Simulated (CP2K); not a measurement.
**InH2OF (SMILES [OH][InH][F]) at PM6**

Aim: the vertical singlet–triplet gap of InH2OF at PM6, from 2 runs. The job is set up through an ASE script.

The calculation is run with CP2K 2026.2.

2 further runs of the same task are left out: 2 set aside as unsound or not needed.

## 1. The system as given

InH2OF has 5 atoms, charge 0, and is taken as a singlet. As SMILES, `[OH][InH][F]`. The coordinates come from a PBE0-D4/def2-TZVP relaxation. This is a higher conformer, about 10 kJ/mol above the lowest found by a separate search.

Bond lengths: O1–In2 1.966 Å, In2–F3 1.944 Å, O1–H4 0.960 Å, In2–H5 1.691 Å. Angles: O1–In2–F3 106.4°, O1–In2–H5 133.9°, F3–In2–H5 119.7°, In2–O1–H4 113.6°.

## 2. Energy and forces at PM6

Input file molecule.xyz:

```xyz
5

O     -1.279500    -0.345900    -0.577400
In     0.480100     0.042500     0.210000
F      1.185900    -1.654700     0.841500
H     -1.725200     0.429800    -0.925700
H      1.388500     1.454700     0.410200
```

Input file calc.py:

```python
import numpy as np
from ase.io import read
from ase.calculators.cp2k import CP2K

atoms = read("molecule.xyz")
atoms.set_cell([19.1, 19.1, 17.8])
atoms.center()
cp2k_input = """
&FORCE_EVAL
   METHOD QS
   &DFT
      &QS
         METHOD PM6
         EPS_DEFAULT 1.0E-10
         &SE
            &COULOMB
               CUTOFF [angstrom] 50
               RC_RANGE [angstrom] 0
            &END COULOMB
            &EXCHANGE
               CUTOFF [angstrom] 50
               RC_RANGE [angstrom] 0
            &END EXCHANGE
         &END SE
      &END QS
      &POISSON
         PERIODIC NONE
         POISSON_SOLVER ANALYTIC
      &END POISSON
      &SCF
         SCF_GUESS ATOMIC
         EPS_SCF 1.0E-07
         MAX_SCF 100
         &DIAGONALIZATION
            ALGORITHM STANDARD
         &END DIAGONALIZATION
         &MIXING
            METHOD DIRECT_P_MIXING
            ALPHA 0.4
         &END MIXING
      &END SCF
      &PRINT
         &MOMENTS
            PERIODIC F
            REFERENCE COM
            MAX_MOMENT 1
         &END MOMENTS
         &MO ON
            ENERGIES T
            OCCUPATION_NUMBERS T
            NDIGITS 6
            &EACH
               QS_SCF 0
            &END EACH
            ADD_LAST NUMERIC
         &END MO
         &HIRSHFELD OFF
         &END HIRSHFELD
      &END PRINT
   &END DFT
   &SUBSYS
   &END SUBSYS
&END FORCE_EVAL
"""
calc = CP2K(command="cp2k.psmp -s", label="mol", inp=cp2k_input, basis_set=None, basis_set_file=None, potential_file=None, pseudo_potential=None, xc=None, cutoff=None, max_scf=None, charge=None, uks=False,
            force_eval_method=None, print_level="LOW", poisson_solver=None, stress_tensor=False)
atoms.calc = calc
print("E / eV:", round(atoms.get_potential_energy(), 6))
forces = atoms.get_forces()
print(np.array2string(forces, precision=5, suppress_small=True))
print("largest force / (eV/A): %.4f" % np.linalg.norm(forces, axis=1).max())
```

Launch:

```console
OMP_NUM_THREADS=1 python calc.py
```

Output:

```text
E / eV: -843.832636
[[-2.39508  0.09266 -1.17763]
 [-0.36605 -3.15784  0.3602 ]
 [ 0.25964 -0.68957  0.24337]
 [-0.00555 -0.40685  0.06659]
 [ 2.50704  4.1616   0.50747]]
largest force / (eV/A): 4.8848
```

mol.out, shortened:

```text
CP2K| version string:                                       CP2K version 2026.2
[...]
 GLOBAL| Method name                                                        CP2K
[...]
 GLOBAL| Run type                                                   ENERGY_FORCE
[...]
 *** WARNING in qs_kind_types.F:2264 :: Information provided in the input ***
 *** file regarding BASIS for KIND <O> will be ignored!                   ***
 *** WARNING in qs_kind_types.F:2264 :: Information provided in the input ***
 *** file regarding BASIS for KIND <In> will be ignored!                  ***
 *** WARNING in qs_kind_types.F:2264 :: Information provided in the input ***
 *** file regarding BASIS for KIND <F> will be ignored!                   ***
 *** WARNING in qs_kind_types.F:2264 :: Information provided in the input ***
 *** file regarding BASIS for KIND <H> will be ignored!                   ***
[...]
  *** SCF run converged in    22 steps ***
[...]
 SE_DIPOLE| Moment [Debye]         -0.72523691      -5.02122093       0.50356745
 SE_DIPOLE| Derivative [a.u.]       0.00000000       0.00000000       0.00000000
 ENERGY| Total FORCE_EVAL ( QS ) energy [hartree]            -31.010280112403134
[...]
```

Run time: 1.9 s. Hardware: 1 thread of Intel Xeon Platinum 8375C at 2.90GHz (Ice Lake), shared host; peak memory 0.19 GiB.

## 3. The triplet at the same level

molecule.xyz is that of step 2.

Input file calc.py:

```python
import numpy as np
from ase.io import read
from ase.calculators.cp2k import CP2K

atoms = read("molecule.xyz")
atoms.set_cell([19.1, 19.1, 17.8])
atoms.center()
template = """
&FORCE_EVAL
    METHOD QS
    &DFT
        MULTIPLICITY 3
        UKS T
        # Quickstep
        &QS
            METHOD PM6
            EPS_DEFAULT 1.0E-10
            &SE
                &COULOMB
                    CUTOFF [angstrom] 50
                    RC_RANGE [angstrom] 0
                &END COULOMB
                &EXCHANGE
                    CUTOFF [angstrom] 50
                    RC_RANGE [angstrom] 0
                &END EXCHANGE
            &END SE
        &END QS
        &POISSON
            PERIODIC NONE
            POISSON_SOLVER ANALYTIC
        &END POISSON
        # SCF settings
        &SCF
            SCF_GUESS ATOMIC
            EPS_SCF 1.0E-07
            MAX_SCF 100
            &DIAGONALIZATION
                ALGORITHM STANDARD
            &END DIAGONALIZATION
            &MIXING
                METHOD DIRECT_P_MIXING
                ALPHA 0.4
            &END MIXING
        &END SCF
        &PRINT
            &MOMENTS
                PERIODIC F
                REFERENCE COM
                MAX_MOMENT 1
            &END MOMENTS
            &MO ON
                ENERGIES T
                OCCUPATION_NUMBERS T
                NDIGITS 6
                &EACH
                    QS_SCF 0
                &END EACH
                ADD_LAST NUMERIC
            &END MO
            &HIRSHFELD OFF
            &END HIRSHFELD
        &END PRINT
    &END DFT
    &SUBSYS
    &END SUBSYS
&END FORCE_EVAL
"""
calculator = CP2K(command="cp2k.psmp -s", label="mol", inp=template, basis_set=None, basis_set_file=None, potential_file=None, pseudo_potential=None, xc=None, cutoff=None, max_scf=None, charge=None, uks=False,
            force_eval_method=None, print_level="LOW", poisson_solver=None, stress_tensor=False)
atoms.calc = calculator
print("E / eV:", round(atoms.get_potential_energy(), 6))
forces = atoms.get_forces()
print(np.array2string(forces, precision=5, suppress_small=True))
print("largest force / (eV/A): %.4f" % np.linalg.norm(forces, axis=1).max())
```

Launch:

```console
OMP_NUM_THREADS=1 python calc.py
```

Output:

```text
E / eV: -839.480447
[[-2.33055  0.13203 -1.15287]
 [-4.38131 -8.82322 -0.62341]
 [ 0.38149 -0.57567  0.28321]
 [-0.01668 -0.46093  0.07039]
 [ 6.34706  9.72779  1.42268]]
largest force / (eV/A): 11.7021
```

mol.out, shortened:

```text
CP2K| version string:                                       CP2K version 2026.2
[...]
 GLOBAL| Method name                                                        CP2K
[...]
 GLOBAL| Run type                                                   ENERGY_FORCE
[...]
 *** WARNING in qs_kind_types.F:2264 :: Information provided in the input ***
 *** file regarding BASIS for KIND <O> will be ignored!                   ***
 *** WARNING in qs_kind_types.F:2264 :: Information provided in the input ***
 *** file regarding BASIS for KIND <In> will be ignored!                  ***
 *** WARNING in qs_kind_types.F:2264 :: Information provided in the input ***
 *** file regarding BASIS for KIND <F> will be ignored!                   ***
 *** WARNING in qs_kind_types.F:2264 :: Information provided in the input ***
 *** file regarding BASIS for KIND <H> will be ignored!                   ***
[...]
  *** SCF run converged in    25 steps ***
[...]
 SE_DIPOLE| Moment [Debye]         -0.80354565      -4.80032877       0.42765592
 SE_DIPOLE| Derivative [a.u.]       0.00000000       0.00000000       0.00000000
 ENERGY| Total FORCE_EVAL ( QS ) energy [hartree]            -30.850340111429443
[...]
```

Run time: 2.1 s. Hardware: 1 thread of Intel Xeon Platinum 8375C at 2.90GHz (Ice Lake), shared host; peak memory 0.18 GiB.

## 4. Summary of results

At PM6:

| quantity | value |
| --- | --- |
| singlet: total energy | -31.01028 Eh |
| singlet: dipole moment | 5.10 D |
| singlet: HOMO energy | -11.97 eV |
| singlet: heat of formation | -69.5 kcal/mol |
| triplet: total energy | -30.85034 Eh |
| triplet: dipole moment | 4.89 D |
| triplet: HOMO energy (highest over α and β) | -9.35 eV |
| triplet: heat of formation | 30.9 kcal/mol |
| vertical energy of the triplet above the singlet | 4.352 eV |

**Reading.** At this shape the triplet lies 4.35 eV (420 kJ/mol) above the singlet.
